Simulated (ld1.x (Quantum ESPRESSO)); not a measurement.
**Thulium: generating and testing a PAW potential**

Aim: build the potential from the settings below, then test how well it stands in for the atom: other configurations, scattering, ghost states and the plane-wave cutoff that it needs.

The numbers are computed with ld1.x (Quantum ESPRESSO) 7.5 (PBE, scalar-relativistic, spin-unpolarised reference atom).

### Step 1. The design

The settings as typed:

```json
{
  "element": "thulium (Tm, Z = 69)",
  "type": "PAW",
  "frozen core": "[Kr] 4d10",
  "valence charge": "23",
  "reference configuration": "4f13 5s2 5p6 5d0 6s2 6p0",
  "partial waves": "5s (bound): rcut 2.35, rcutus 2.55 bohr; 6s (bound): rcut 2.35, rcutus 2.55 bohr; 5p (bound): rcut 1.95, rcutus 2.25 bohr; 6p (bound, empty): rcut 1.95, rcutus 2.25 bohr; 5d (bound, empty): rcut 1.75, rcutus 2.30 bohr; 5d channel at 4.75 Ry: rcut 1.75, rcutus 2.30 bohr; 4f (bound): rcut 0.60, rcutus 0.75 bohr; 4f channel at 0.2 Ry: rcut 0.60, rcutus 0.75 bohr",
  "local potential": "all-electron potential smoothed inside 1.45 bohr (lloc = -1)",
  "core correction": "Bessel-smoothed model core inside 0.45 bohr",
  "augmentation charge": "BESSEL, radius 0.65 bohr"
}
```

### Step 2. Generation

The input, Tm.in:

```
 &input
   title='Tm', zed=69., rel=1, dft='PBE', iswitch=3,
   config='[Xe] 4f13 5d0 6s2 6p0',
   nld=4, rlderiv=2.75, eminld=-6.0, emaxld=5.0, deld=0.02
 /
 &inputp
   pseudotype=3, lpaw=.true., tm=.true., lloc=-1, rcloc=1.45,
   nlcc=.true., new_core_ps=.true., rcore=0.45,
   which_augfun='BESSEL', rmatch_augfun=0.65,
   file_pseudopw='Tm.UPF', file_wfcaegen='ae.wfc', file_wfcncgen='nc.wfc', file_beta='beta', file_chi='chi', file_wfcusgen='us.wfc'
 /
8
5S  1  0   2.00   0.00  2.35  2.55  0.0
6S  2  0   2.00   0.00  2.35  2.55  0.0
5P  2  1   6.00   0.00  1.95  2.25  0.0
6P  3  1   0.00   0.00  1.95  2.25  0.0
5D  3  2   0.00   0.00  1.75  2.30  0.0
5D  3  2   0.00   4.75  1.75  2.30  0.0
4F  4  3  13.00   0.00  0.60  0.75  0.0
4F  4  3   0.00   0.20  0.60  0.75  0.0
 &test
   configts(1)='4f13 5s2 5p6 5d0 6s2 6p0'
 /
```

The run is started by

```
$ ld1.x < Tm.in > Tm.out
```

Output in Tm.out (without the banner and most projector matrices):

```text
     Program LD1 v.7.5
     --------------------------- All-electron run ----------------------------

     Tm
     scalar relativistic calculation

     atomic number is 69.00
     dft =PBE   lsd =0 sic =0 latt =0  beta=0.20 tr2=1.0E-14
     Exchange-correlation= PBE
                           (   1   4   3   4   0   0   0)
     mesh =1269 r(mesh) = 101.07810 a.u. xmin = -7.00 dx = 0.01250
     1 Ry =  13.60569312 eV, c = 137.03599908

     n l     nl                  e(Ry)          e(Ha)          e(eV)
     1 0     1S 1( 2.00)     -4357.8710     -2178.9355    -59291.8555
     2 0     2S 1( 2.00)      -735.2324      -367.6162    -10003.3462
     2 1     2P 1( 6.00)      -649.0993      -324.5496     -8831.4458
     3 0     3S 1( 2.00)      -165.2394       -82.6197     -2248.1968
     3 1     3P 1( 6.00)      -139.1623       -69.5812     -1893.3997
     4 0     4S 1( 2.00)       -32.5497       -16.2749      -442.8614
     4 1     4P 1( 6.00)       -23.9831       -11.9915      -326.3060
     3 2     3D 1(10.00)      -106.9927       -53.4964     -1455.7104
     5 0     5S 1( 2.00)        -3.9229        -1.9615       -53.3744
     5 1     5P 1( 6.00)        -1.9771        -0.9886       -26.9003
     4 2     4D 1(10.00)       -12.6128        -6.3064      -171.6056
     4 3     4F 1(13.00)        -0.2272        -0.1136        -3.0906
     5 2     5D 1( 0.00)        -0.0579        -0.0290        -0.7884
     6 0     6S 1( 2.00)        -0.2847        -0.1424        -3.8741
     6 1     6P 1( 0.00)        -0.0823        -0.0411        -1.1196

     final scf error:  8.8E-15 reached in  29 iterations

     Etot =  -27134.947358 Ry,  -13567.473679 Ha, -369189.766667 eV

     Ekin =   29498.065845 Ry,   14749.032922 Ha,  401341.631609 eV
     Encl =  -66698.679213 Ry,  -33349.339606 Ha, -907481.761077 eV
     Eh   =   10635.946522 Ry,    5317.973261 Ha,  144709.424448 eV
     Exc  =    -570.280512 Ry,    -285.140256 Ha,   -7759.061647 eV

     normalization and overlap integrals

     s(1S/1S) =  1.000000  <r> =   0.0200  <r2> =    0.0005  r(max) =   0.0126
     s(2S/2S) =  1.000000  <r> =   0.0849  <r2> =    0.0085  r(max) =   0.0718
     s(2P/2P) =  1.000000  <r> =   0.0754  <r2> =    0.0069  r(max) =   0.0588
     s(3S/3S) =  1.000000  <r> =   0.2209  <r2> =    0.0558  r(max) =   0.2026
     s(3P/3P) =  1.000000  <r> =   0.2203  <r2> =    0.0562  r(max) =   0.2001
     s(4S/4S) =  1.000000  <r> =   0.4978  <r2> =    0.2798  r(max) =   0.4623
     s(4P/4P) =  1.000000  <r> =   0.5284  <r2> =    0.3178  r(max) =   0.4860
     s(3D/3D) =  1.000000  <r> =   0.1999  <r2> =    0.0469  r(max) =   0.1638
     s(5S/5S) =  1.000000  <r> =   1.2303  <r2> =    1.7071  r(max) =   1.0952
     s(5P/5P) =  1.000000  <r> =   1.4735  <r2> =    2.4818  r(max) =   1.2566
     s(4D/4D) =  1.000000  <r> =   0.5716  <r2> =    0.3795  r(max) =   0.4983
     s(4F/4F) =  1.000001  <r> =   0.8112  <r2> =    0.9293  r(max) =   0.4983
     s(5D/5D) =  1.000000  <r> =   3.7898  <r2> =   19.1453  r(max) =   2.1242
     s(6S/6S) =  1.000000  <r> =   3.9716  <r2> =   18.0393  r(max) =   3.3314
     s(6P/6P) =  1.000000  <r> =   5.8760  <r2> =   40.1292  r(max) =   4.6688

     ------------------------ End of All-electron run ------------------------

     --------------------- Generating PAW atomic setup --------------------

      Generating local potential from pseudized AE potential:
      Matching radius rcloc =   1.4500

      Local pseudo, rcloc= 1.442 Estimated cut-off energy=    12.03 Ry

      Computing core charge for nlcc:

       r > 0.45 : true rho core
      Core charge pseudized with two Bessel functions
      Integrated core pseudo-charge :  20.99
      Wfc-us  5S rcutus= 2.562  Estimated cut-off energy=     8.89 Ry
      Wfc-us  6S rcutus= 2.562  Estimated cut-off energy=    18.11 Ry
      Wfc-us  5P rcutus= 2.261  Estimated cut-off energy=    16.54 Ry
      Wfc-us  6P rcutus= 2.261  Estimated cut-off energy=    30.20 Ry
      Wfc-us  5D rcutus= 2.318  Estimated cut-off energy=    20.72 Ry
      Wfc-us  5D rcutus= 2.318  Estimated cut-off energy=    19.12 Ry
      Wfc-us  4F rcutus= 0.753  Estimated cut-off energy=   274.72 Ry
      Wfc-us  4F rcutus= 0.753  Estimated cut-off energy=   276.40 Ry

     Required augmentation: BESSEL   radius:    0.650000
     Suggested rho cutoff for augmentation: 359.26 Ry

     Estimated PAW energy = -946.593023 Ryd

     The PAW screened D coefficients
     2.09712     5.43505     0.00000     0.00000     0.00000     0.00000
     0.00000     0.00000
     5.43505     5.78476     0.00000     0.00000     0.00000     0.00000
     0.00000     0.00000
     0.00000     0.00000     1.21693     0.85410     0.00000     0.00000
     0.00000     0.00000
     0.00000     0.00000     0.85410     0.32987     0.00000     0.00000
     0.00000     0.00000
     0.00000     0.00000     0.00000     0.00000     0.11447     0.14603
     0.00000     0.00000
     0.00000     0.00000     0.00000     0.00000     0.14603     0.72977
     0.00000     0.00000
     0.00000     0.00000     0.00000     0.00000     0.00000     0.00000
   -14.50032    -9.48573
     0.00000     0.00000     0.00000     0.00000     0.00000     0.00000
    -9.48573    -6.20680

     The PAW descreened D coefficients (US)
    13.53728    -8.07289     0.00000     0.00000     0.00000     0.00000
     0.00000     0.00000
    -8.07289    -9.82494     0.00000     0.00000     0.00000     0.00000
     0.00000     0.00000
     0.00000     0.00000     4.80448    -2.09042     0.00000     0.00000
     0.00000     0.00000
     0.00000     0.00000    -2.09042    -1.45783     0.00000     0.00000
     0.00000     0.00000
     0.00000     0.00000     0.00000     0.00000     0.41736     2.81687
     0.00000     0.00000
     0.00000     0.00000     0.00000     0.00000     2.81687     5.29908
     0.00000     0.00000
     0.00000     0.00000     0.00000     0.00000     0.00000     0.00000
    -9.15674    -5.93270
     0.00000     0.00000     0.00000     0.00000     0.00000     0.00000
    -5.93270    -3.84239

     ------------------- End of pseudopotential generation -------------------

     [... the all-electron block is printed once more ...]


     Computing logarithmic derivative in   2.74468
     Computing logarithmic derivative in   2.74468
     Computing the partial wave expansion
     R is outside the sphere for l=    0 j= 0.00
     R is outside the sphere for l=    0 j= 0.00
     R is outside the sphere for l=    1 j= 0.00
     R is outside the sphere for l=    1 j= 0.00
     R is outside the sphere for l=    2 j= 0.00
     R is outside the sphere for l=    2 j= 0.00
     R is outside the sphere for l=    3 j= 0.00
     R is outside the sphere for l=    3 j= 0.00

     ---------------------- Testing the pseudopotential ----------------------

     Tm
     scalar relativistic calculation

     atomic number is 69.00   valence charge is 23.00
     dft = SLA  PW   PBX  PBC   lsd =0 sic =0 latt =0  beta=0.20 tr2=1.0E-14
     mesh =1269 r(mesh) = 101.07810 xmin = -7.00 dx = 0.01250

     n l     nl             e AE (Ry)        e PS (Ry)    De AE-PS (Ry)
     4 3     4F   1(13.00)       -0.22716       -0.22747        0.00031
     1 0     5S   1( 2.00)       -3.92295       -3.92321        0.00026
     2 1     5P   1( 6.00)       -1.97713       -1.97736        0.00023
     3 2     5D   1( 0.00)       -0.05795       -0.05806        0.00011
     2 0     6S   1( 2.00)       -0.28474       -0.28481        0.00007
     3 1     6P   1( 0.00)       -0.08229       -0.08235        0.00006

     eps = 6.5E-15  iter = 14

     Etot =  -27134.947358 Ry,  -13567.473679 Ha, -369189.766667 eV
     Etotps =  -946.593041 Ry,    -473.296520 Ha,  -12879.054425 eV

     Ekin =     801.440691 Ry,     400.720346 Ha,   10904.156099 eV
     Encl =   -1602.040362 Ry,    -801.020181 Ha,  -21796.869540 eV
     Ehrt =     424.286629 Ry,     212.143315 Ha,    5772.713671 eV
     Ecxc =    -570.279999 Ry,    -285.139999 Ha,   -7759.054654 eV
     (Ecc =     -73.916124 Ry,     -36.958062 Ha,   -1005.680101 eV)

     ---------------------- End of pseudopotential test ----------------------
```

It took 2.9 s on 1 thread of Intel Xeon at 2.60GHz, shared host. (Generation and the later configuration tests together.)

Partial waves on a coarse radial grid (AE all-electron, PS pseudo):

| r (bohr) | 6p AE | 6p PS |
| --- | --- | --- |
| 0.128 | -0.0519 | -0.0131 |
| 0.255 | 0.0038 | -0.0496 |
| 0.382 | 0.0923 | -0.1030 |
| 0.510 | 0.0690 | -0.1645 |
| 0.638 | -0.0086 | -0.2230 |
| 0.765 | -0.0847 | -0.2684 |
| 0.893 | -0.1386 | -0.2946 |
| 1.020 | -0.1658 | -0.2977 |
| 1.148 | -0.1702 | -0.2785 |
| 1.275 | -0.1570 | -0.2412 |
| 1.402 | -0.1315 | -0.1915 |
| 1.530 | -0.0976 | -0.1356 |
| 1.658 | -0.0590 | -0.0794 |
| 1.785 | -0.0182 | -0.0270 |
| 1.912 | 0.0231 | 0.0205 |
| 2.040 | 0.0642 | 0.0638 |
| 2.168 | 0.1039 | 0.1039 |
| 2.295 | 0.1414 | 0.1414 |
| 2.422 | 0.1768 | 0.1768 |
| 2.550 | 0.2102 | 0.2102 |
| 2.678 | 0.2411 | 0.2411 |
| 2.805 | 0.2694 | 0.2694 |
| 2.932 | 0.2954 | 0.2954 |
| 3.060 | 0.3192 | 0.3192 |
| 3.188 | 0.3408 | 0.3408 |
| 3.315 | 0.3601 | 0.3601 |

### Step 3. Configuration tests

The input, Tm.test.in:

```
 &input
   title='Tm', zed=69., rel=1, dft='PBE', iswitch=2,
   config='[Xe] 4f13 5d0 6s2 6p0'
 /
 &test
   file_pseudo='Tm.UPF', nconf=8,
   configts(1)='4f13 5s2 5p6 5d0 6s2 6p0',
   configts(2)='4f13 5s2 5p6 5d0 6s1 6p0',
   configts(3)='4f13 5s2 5p6 5d0 6s0 6p0',
   configts(4)='4f12 5s2 5p6 5d0 6s0 6p0',
   configts(5)='4f12 5s2 5p6 5d1 6s1 6p0',
   configts(6)='4f11 5s2 5p6 5d0 6s0 6p0',
   configts(7)='4f13 5s1 5p6 5d0 6s2 6p0',
   configts(8)='4f13 5s2 5p6 5d0 6s1.5 6p0'
 /
```

The run is started by

```
$ ld1.x < Tm.test.in > Tm.test.out
```

Tm.test.out, the pseudopotential blocks:

```text
     ---------------------- Testing the pseudopotential ----------------------

     Tm
     scalar relativistic calculation

     atomic number is 69.00   valence charge is 23.00
     dft =SLA  PW   PBX  PBC   lsd =0 sic =0 latt =0  beta=0.20 tr2=1.0E-14
     mesh =1269 r(mesh) = 101.07810 xmin = -7.00 dx = 0.01250

     n l     nl             e AE (Ry)        e PS (Ry)    De AE-PS (Ry)
     4 3     4F   1(13.00)       -0.22716       -0.22747        0.00031
     1 0     5S   1( 2.00)       -3.92295       -3.92321        0.00026
     2 1     5P   1( 6.00)       -1.97713       -1.97736        0.00023
     3 2     5D   1( 0.00)       -0.05795       -0.05806        0.00011
     2 0     6S   1( 2.00)       -0.28474       -0.28481        0.00007
     3 1     6P   1( 0.00)       -0.08229       -0.08235        0.00006

     eps = 3.2E-15  iter = 14

     Etot =  -27134.947358 Ry,  -13567.473679 Ha, -369189.766667 eV
     Etotps =  -946.593041 Ry,    -473.296520 Ha,  -12879.054424 eV

     Ekin =     801.440691 Ry,     400.720346 Ha,   10904.156099 eV
     Encl =   -1602.040362 Ry,    -801.020181 Ha,  -21796.869539 eV
     Ehrt =     424.286629 Ry,     212.143315 Ha,    5772.713671 eV
     Ecxc =    -570.279999 Ry,    -285.139999 Ha,   -7759.054654 eV
     (Ecc =     -73.916124 Ry,     -36.958062 Ha,   -1005.680101 eV)

     ---------------------- End of pseudopotential test ----------------------
```

7 tests gave no usable energy difference (4f13 5s2 5p6 5d0 6s1 6p0; 4f13 5s2 5p6 5d0 6s0 6p0; 4f12 5s2 5p6 5d0 6s0 6p0; 4f12 5s2 5p6 5d1 6s1 6p0; others); the test run stopped with "negative rho".

### Step 4. Does it scatter like the atom?

Taken from the files of the generation run. The phase is arctan(r·u′/u) with u = r·R, unwrapped, with energies in Ry. A pole is an energy at which the radial function vanishes at the test radius. The pseudo phase is shifted by a multiple of π to meet the all-electron one at the reference energy. Levels narrower than the energy grid can be missing from the poles. Left out: s, p, where the overlap operator is not positive , so their phases aren't trusted. The last column is the largest difference on the grid between −1 and +1 Ry.

| channel | radius (bohr) | reference (Ry) | poles AE | poles PS | window around the reference with phases within 0.05 rad (Ry) | largest difference near zero (rad) |
| --- | --- | --- | --- | --- | --- | --- |
| d | 2.75 | -0.06 | 0.94 | 0.94 | the whole range | 0.002 |
| f | 2.75 | -0.23 | -0.20, 4.11 | -0.20, 4.10 | the whole range | 0.004 |

Phases (rad) along the scan:

| E (Ry) | f AE | f PS | d AE | d PS |
| --- | --- | --- | --- | --- |
| -6.00 | 1.432 | 1.432 | 1.421 | 1.421 |
| -5.48 | 1.426 | 1.426 | 1.413 | 1.413 |
| -4.96 | 1.420 | 1.420 | 1.405 | 1.405 |
| -4.44 | 1.413 | 1.413 | 1.395 | 1.395 |
| -3.92 | 1.404 | 1.404 | 1.383 | 1.383 |
| -3.40 | 1.395 | 1.395 | 1.369 | 1.368 |
| -2.88 | 1.383 | 1.383 | 1.349 | 1.349 |
| -2.36 | 1.368 | 1.368 | 1.323 | 1.323 |
| -1.84 | 1.350 | 1.350 | 1.285 | 1.284 |
| -1.32 | 1.325 | 1.325 | 1.219 | 1.219 |
| -0.80 | 1.283 | 1.283 | 1.077 | 1.076 |
| -0.28 | 0.852 | 0.848 | 0.504 | 0.503 |
| 0.24 | -1.899 | -1.899 | -1.124 | -1.125 |
| 0.76 | -2.025 | -2.025 | -1.513 | -1.514 |
| 1.28 | -2.280 | -2.280 | -1.650 | -1.652 |
| 1.80 | -3.056 | -3.058 | -1.748 | -1.751 |
| 2.32 | -4.090 | -4.091 | -1.863 | -1.869 |
| 2.84 | -4.452 | -4.453 | -2.074 | -2.085 |
| 3.36 | -4.600 | -4.600 | -2.698 | -2.724 |
| 3.88 | -4.684 | -4.684 | -3.892 | -3.901 |
| 4.40 | -4.746 | -4.747 | -4.343 | -4.344 |
| 4.92 | -4.803 | -4.804 | -4.504 | -4.504 |

### Step 5. Cutoff and ghost test in a Bessel basis

This step uses the generator's waves and projectors in a separate script. Basis: spherical Bessel functions vanishing at 20 bohr, q² up to the cutoff; potential fixed at the reference.

No cutoffs are read. The overlap operator is not positive in s, p (lowest eigenvalue -0.159), so the test is not defined there. The ghost test is not conclusive.

### Step 6. What came out

| quantity | value |
| --- | --- |
| cutoffs | not determined |
| bound ghosts | not determined |
| configuration tests | no usable energy difference |
| largest phase difference near zero energy, channels read | 0.004 rad |
| lowest eigenvalue of the overlap (Bessel basis) | -0.159 (p) |

**Reading.** The overlap operator is not positive definite in s, p, so a plane-wave run would break down once the basis is large enough. The test run broke off, so later configurations gave nothing; no test gave an energy difference. No cutoffs are read. Ghosts could not be judged. Near zero energy the phases of the channels with partial waves that could be evaluated agree within 0.004 rad.
